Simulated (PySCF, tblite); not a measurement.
# C₂₀H₄₀S₂Si₁₉: electronic excitations, NMR shifts

Wanted: electronic excitations, NMR shifts for C₂₀H₄₀S₂Si₁₉.

Computed with tblite 0.8.0 and PySCF 2.14.0 and routines of our own; the level stands in each step. Atoms count from 0.

### Step 1. The system as given

81 atoms, charge 0, multiplicity 1; geometry from: force field, distance geometry or constructed start.

### Step 2. Relaxing the molecule with GFN2-xTB

Job settings and geometry (Å):

```
{"job": {"kind": "relax", "xc": "GFN2-xTB", "basis": "xTB"}, "charge": 0, "multiplicity": 1}
C     -3.101800     0.137100    -2.822100
C     -3.109900     0.141500     2.207100
Si    -3.101500     0.136600     0.327000
C     -3.107400     1.923300    -0.309500
Si    -3.107700     1.917700    -2.187800
Si    -3.110000     1.918400     2.840700
C      3.059300     0.140600    -2.823800
C     -0.020300     0.141600    -2.819000
C      1.520400    -0.753200    -0.303700
Si     1.514900    -0.751900    -2.189600
C      1.515600    -2.532300    -2.822600
C     -1.567700    -0.753100    -0.303300
Si    -1.568600    -0.750400    -2.186200
C     -1.563000    -2.531700    -2.823200
C     -0.025900    -3.415900    -0.303100
Si    -0.025600    -3.420400    -2.184900
C      3.059600     0.140800     2.214900
Si     3.058100     0.135500     0.325000
C     -0.024300     0.140700     2.216500
Si    -0.020900     0.139800     0.328700
Si     1.515400    -0.747300     2.844800
C      1.516800    -2.529600     2.213800
Si     1.521100    -2.526500     0.332600
Si    -1.569400    -0.755400     2.841800
C     -1.564700    -2.528500     2.214900
Si    -1.571300    -2.532000     0.328500
Si    -0.023000    -3.418700     2.842600
C      1.517100     2.809400    -2.819300
C      3.059800     1.919300    -0.305300
Si     3.060300     1.919300    -2.187800
C     -1.561600     2.809400    -2.821600
C     -0.025600     1.920200    -0.303100
Si    -0.024700     1.919000    -2.193100
C      1.519800     2.807500     2.217700
Si     1.518900     2.810600     0.322700
Si     3.059700     1.921100     2.840400
C     -1.566000     2.808900     2.209900
Si    -1.564300     2.811300     0.323400
Si    -0.022600     1.915000     2.843200
H     -3.111500     0.142300    -3.909300
H     -3.996800    -0.377200    -2.453400
H     -3.990800    -0.380500     2.581000
H     -4.277600    -0.538900    -0.157600
H     -3.994100     2.432200     0.058200
H     -4.286200     2.599400    -2.668800
H     -4.284400     2.599300     2.359900
H     -3.104300     1.919000     4.282700
H      3.058900     0.141500    -3.908200
H      3.950800    -0.374500    -2.457000
H     -0.021800     0.139600    -3.908500
H      1.516800    -2.538400    -3.907400
H      2.414300    -3.043600    -2.457500
H     -2.455600    -3.045300    -2.457100
H     -1.568600    -2.532700    -3.913500
H     -0.023000    -4.779600    -2.669700
H      3.948700    -0.371900     2.577900
H      4.241600    -0.545600    -0.155900
H      1.520400    -0.743500     4.282600
H      2.693600    -3.210600    -0.150000
H     -1.566100    -0.749100     4.282300
H     -2.459000    -3.044000     2.578800
H     -2.737100    -3.210200    -0.155900
H     -0.022000    -3.420300     4.284100
H     -0.023900    -4.775200     2.364400
H      1.523400     3.839800    -2.455200
H      1.512800     2.810600    -3.909200
H      3.951600     2.435800     0.058800
H      4.237500     2.596000    -2.665300
H     -1.569200     3.831200    -2.462200
H     -1.567900     2.805400    -3.904600
H      1.516700     3.832500     2.580600
H      1.515900     4.162800    -0.151400
H      4.236900     2.596400     2.367500
H      3.059600     1.923800     4.284800
H     -1.560500     3.836800     2.573600
H     -1.557900     4.164900    -0.154600
H     -0.025800     1.918300     4.284000
S      2.996200    -3.382300     2.822700
H      2.605700    -4.598500     2.210800
S     -0.025700    -5.132500     0.302500
H     -1.319500    -5.360500    -0.201700
```

Launch:

```
OMP_NUM_THREADS=8 python large_run.py task.json out
```

This one command runs all jobs of the session in turn.

The program printed:

```text
step      E/eV     max force
  0   -2788.43653    2.952
  1   -2788.86822    1.994
  2   -2789.21774    1.181
  3   -2789.37044    1.020
  4   -2789.67417    0.498
  5   -2789.73104    0.350
  6   -2789.77406    0.370
  7   -2789.80615    0.367
  8   -2789.84610    0.431
  9   -2789.88743    0.448
 10   -2789.92112    0.291
 11   -2789.94333    0.212
 12   -2789.96017    0.179
 13   -2789.97284    0.209
 14   -2789.98178    0.172
 15   -2789.98819    0.103
 16   -2789.99369    0.092
 17   -2789.99896    0.114
 18   -2790.00359    0.105
 19   -2790.00754    0.099
 20   -2790.01123    0.086
 21   -2790.01475    0.099
 22   -2790.01794    0.090
 23   -2790.02086    0.089
 24   -2790.02390    0.084
 25   -2790.02731    0.094
 26   -2790.03067    0.097
 27   -2790.03336    0.069
 28   -2790.03537    0.062
 29   -2790.03710    0.069
 30   -2790.03868    0.058
 31   -2790.03987    0.044
 32   -2790.04064    0.035
 33   -2790.04121    0.039
 34   -2790.04178    0.037
 35   -2790.04237    0.042
 36   -2790.04288    0.047
 37   -2790.04332    0.037
 38   -2790.04370    0.040
 39   -2790.04402    0.034
 40   -2790.04429    0.024
 41   -2790.04449    0.021
 42   -2790.04467    0.029
 43   -2790.04484    0.038
 44   -2790.04500    0.034
 45   -2790.04514    0.020
 46   -2790.04527    0.014
```

Along the way:

```tsv
step	energy from step 0 (eV)	largest force (eV/Å)
0	0.0000	2.9519
1	-0.4317	1.9948
2	-0.7812	1.1818
3	-0.9339	1.0204
4	-1.2376	0.4981
5	-1.2945	0.3501
6	-1.3375	0.3706
7	-1.3696	0.3678
8	-1.4096	0.4311
11	-1.5068	0.2127
14	-1.5453	0.1718
17	-1.5624	0.1140
20	-1.5747	0.0859
23	-1.5843	0.0886
26	-1.5941	0.0967
29	-1.6006	0.0693
32	-1.6041	0.0350
35	-1.6058	0.0414
38	-1.6072	0.0402
42	-1.6081	0.0294
43	-1.6083	0.0381
44	-1.6085	0.0343
45	-1.6086	0.0206
46	-1.6087	0.0135
```

Distances of close pairs at the start and the end, largest changes first:

```tsv
bond	before (Å)	after (Å)	change (Å)
S77–H78	1.416	1.338	-0.079
S79–H80	1.407	1.338	-0.069
Si25–H61	1.433	1.496	+0.063
Si34–H71	1.433	1.493	+0.060
Si37–H75	1.436	1.493	+0.058
Si2–H42	1.440	1.493	+0.053
Si38–H76	1.441	1.490	+0.049
Si20–H57	1.438	1.487	+0.049
```

The final coordinates are the input of the step that follows.

### Step 3. Electronic excitations: TDA PBE0/6-31G*

Job settings and geometry (Å):

```
{"job": {"kind": "uv", "basis": "6-31G*", "grid": 1, "kgrid": 0, "vcut": 1.5, "nstates": 6, "ntriplets": 2, "tda": true, "delta": ["ip_vertical"], "pop": true, "xc": "PBE0"}, "charge": 0, "multiplicity": 1}
C     -3.122894     0.181368    -2.919819
C     -3.107490     0.156589     2.241024
Si    -3.126672     0.130539     0.336971
C     -3.086809     1.901882    -0.351657
Si    -3.146069     1.952680    -2.249421
Si    -3.118088     1.910931     2.943906
C      3.070255     0.180512    -2.926375
C     -0.027588     0.151787    -2.844180
C      1.535612    -0.773250    -0.345455
Si     1.545912    -0.747850    -2.260781
C      1.509165    -2.526480    -2.945295
C     -1.594587    -0.773936    -0.337904
Si    -1.598404    -0.747674    -2.253685
C     -1.560332    -2.525183    -2.943250
C     -0.043392    -3.383343    -0.403411
Si    -0.023880    -3.433943    -2.315445
C      3.053569     0.146739     2.232980
Si     3.079086     0.117202     0.326995
C     -0.032162     0.120241     2.245008
Si    -0.028211     0.135992     0.313506
Si     1.524026    -0.751020     2.890939
C      1.445200    -2.542334     2.231327
Si     1.520143    -2.552835     0.317312
Si    -1.582742    -0.756215     2.899181
C     -1.543328    -2.546412     2.256093
Si    -1.586311    -2.544198     0.352702
Si    -0.044079    -3.383552     3.055775
C      1.545304     2.809332    -2.911912
C      3.040298     1.893101    -0.354888
Si     3.099045     1.949561    -2.251392
C     -1.592482     2.810296    -2.912352
C     -0.023369     1.946392    -0.327672
Si    -0.023444     1.959113    -2.241537
C      1.542668     2.759563     2.256381
Si     1.530955     2.809773     0.349443
Si     3.079518     1.898598     2.942974
C     -1.579443     2.766567     2.257689
Si    -1.572654     2.815817     0.350761
Si    -0.018952     1.899253     2.904449
H     -3.108312     0.194162    -4.006176
H     -4.032280    -0.335008    -2.629075
H     -3.997195    -0.357992     2.598652
H     -4.371635    -0.576280    -0.088462
H     -3.973050     2.410200     0.022543
H     -4.366436     2.663530    -2.715148
H     -4.353503     2.633563     2.568633
H     -3.099942     1.889974     4.420329
H      3.054415     0.195491    -4.012691
H      3.978411    -0.339138    -2.637714
H     -0.030122     0.158209    -3.933348
H      1.502696    -2.511740    -4.031399
H      2.407678    -3.058556    -2.649016
H     -2.460549    -3.056843    -2.650681
H     -1.552731    -2.506820    -4.029143
H     -0.029408    -4.841320    -2.782633
H      3.935751    -0.381526     2.589138
H      4.321285    -0.585160    -0.103369
H      1.558985    -0.802779     4.376202
H      2.721668    -3.330739    -0.084216
H     -1.624689    -0.769742     4.387647
H     -2.430197    -3.061644     2.618970
H     -2.778923    -3.333769    -0.086882
H      0.002080    -3.088806     4.502906
H     -0.010771    -4.850351     2.974135
H      1.551740     3.855318    -2.622639
H      1.545036     2.789966    -3.998331
H      3.927856     2.397901     0.020544
H      4.318225     2.661037    -2.716611
H     -1.598048     3.856829    -2.624716
H     -1.592969     2.789286    -3.998851
H      1.538172     3.785097     2.621094
H      1.558197     4.244219    -0.064992
H      4.317177     2.615579     2.566437
H      3.052020     1.878925     4.418802
H     -1.571610     3.792432     2.621383
H     -1.604040     4.249580    -0.065817
H     -0.017387     1.908721     4.394477
S      2.959053    -3.371859     2.885261
H      2.683505    -4.601673     2.437277
S     -0.001604    -5.144911     0.151771
H     -1.244723    -5.468992    -0.222796
```

With the program's defaults for keys left out, this is: TDA PBE0/6-31G*, vertical, gas phase, core orbitals frozen in the response, virtual orbitals cut by energy.

The program printed:

```text
start: PBE on a coarse grid of 73397 points
cycle   1  E = -7078.6625720169  dE =  6.321e+00  |g| = 1.902e+00  |ddm| = 9.473e+00
cycle   2  E = -7076.4947858066  dE =  2.168e+00  |g| = 3.322e+00  |ddm| = 6.934e+00
cycle   3  E = -7079.2901720996  dE = -2.795e+00  |g| = 1.058e+00  |ddm| = 6.050e+00
cycle   4  E = -7079.6036115587  dE = -3.134e-01  |g| = 1.943e-01  |ddm| = 2.024e+00
cycle   5  E = -7079.6109576465  dE = -7.346e-03  |g| = 1.124e-01  |ddm| = 4.555e-01
cycle   6  E = -7079.6145314274  dE = -3.574e-03  |g| = 2.432e-02  |ddm| = 1.875e-01
cycle   7  E = -7079.6146651941  dE = -1.338e-04  |g| = 1.345e-02  |ddm| = 5.954e-02
cycle   8  E = -7079.6147156104  dE = -5.042e-05  |g| = 2.775e-03  |ddm| = 2.376e-02
final grid: 291943 points
cycle   9  E = -7079.7586487701  dE = -2.604e-02  |g| = 4.405e-02  |ddm| = 8.609e-01
cycle  10  E = -7079.7581526940  dE =  4.961e-04  |g| = 6.459e-02  |ddm| = 1.719e-01
cycle  11  E = -7079.7592413189  dE = -1.089e-03  |g| = 1.421e-02  |ddm| = 1.110e-01
cycle  12  E = -7079.7592890558  dE = -4.774e-05  |g| = 6.236e-03  |ddm| = 3.209e-02
cycle  13  E = -7079.7592961240  dE = -7.068e-06  |g| = 1.210e-03  |ddm| = 1.106e-02
cycle  14  E = -7079.7592997303  dE = -3.606e-06  |g| = 4.012e-04  |ddm| = 2.311e-03
cycle  15  E = -7079.7592979368  dE =  1.794e-06  |g| = 1.282e-04  |ddm| = 7.455e-04
cycle  16  E = -7079.7593009964  dE = -3.060e-06  |g| = 2.897e-05  |ddm| = 2.407e-04
converged SCF energy = -7079.7593009964
Vertical ionisation energy (delta-SCF) = 7.4002 eV   <S^2> = 0.753

Static polarisability (au): isotropic 574.872, principal 556.667 568.954 598.994

Singlet excitations
state   eV       nm        f      main configurations
  1   4.8218    257.1   0.00087   H->L 0.71, H->L+3 0.09
  2   5.0248    246.7   0.00240   H-1->L 0.49, H->L+1 0.10, H-1->L+3 0.09
  3   5.2301    237.1   0.00352   H->L+1 0.67
  4   5.3628    231.2   0.00036   H->L+3 0.43, H->L+4 0.16, H->L 0.15
  5   5.4304    228.3   0.00162   H->L+4 0.26, H-1->L 0.23, H->L+3 0.10
  6   5.4534    227.4   0.00249   H-1->L+1 0.65, H->L+1 0.10

Triplet excitations (Tamm-Dancoff, eV): 4.4479 4.5731
```

Wall time 3.8 min (8 threads of Intel Xeon 6975P-C, shared host); peak memory 7.4 GiB.

The orbitals next to the gap, with their largest atomic shares:

```tsv
orbital	eV	atoms
HOMO−4	-7.11	C14 7 %, C28 6 %, C3 6 %
HOMO−3	-6.87	C31 7 %, C7 7 %, C13 7 %
HOMO−2	-6.85	C8 6 %, C11 6 %, C30 6 %
HOMO−1	-6.44	S77 44 %, S79 26 %, C21 5 %
HOMO	-6.20	S79 38 %, S77 26 %, C14 7 %
LUMO	-0.24	Si22 12 %, Si25 9 %, S79 9 %
LUMO+1	-0.04	Si19 13 %, Si22 9 %, S77 8 %
LUMO+2	0.02	Si19 15 %, Si20 8 %, Si37 6 %
LUMO+3	0.08	Si26 7 %, Si22 7 %, Si20 6 %
```

With each of the 6 states as a Gaussian band of 0.4 eV half-width at 1/e, the curve within the window shown has maxima at 235 nm (ε 370) L/(mol cm). Beyond the last state computed it falls off for lack of states. The curve at chosen wavelengths:

nm, ε (L/mol/cm) and a bar:
```
      215        127 ##########
      218        176 ##############
      221        229 ##################
      224        278 #######################
      227        320 ##########################
      231        357 #############################
      234        369 ##############################
      237        366 ##############################
      240        352 #############################
      243        329 ###########################
      246        299 ########################
      249        265 #####################
      252        230 ###################
      256        185 ###############
      259        153 ############
      262        124 ##########
      265         99 ########
      268         78 ######
      271         60 #####
      274         46 ###
      277         34 ##
      281         23 #
      284         17 #
      287         12 
      290          8 
      293          6
```

Further results of this job:

```tsv
property	computed
dipole moment (D)	4.66
polarisability (Å³)	85.19
HOMO–LUMO gap (eV)	5.96
−ε(HOMO) (eV)	6.20
```

(Part 1 of 2 ends here.)
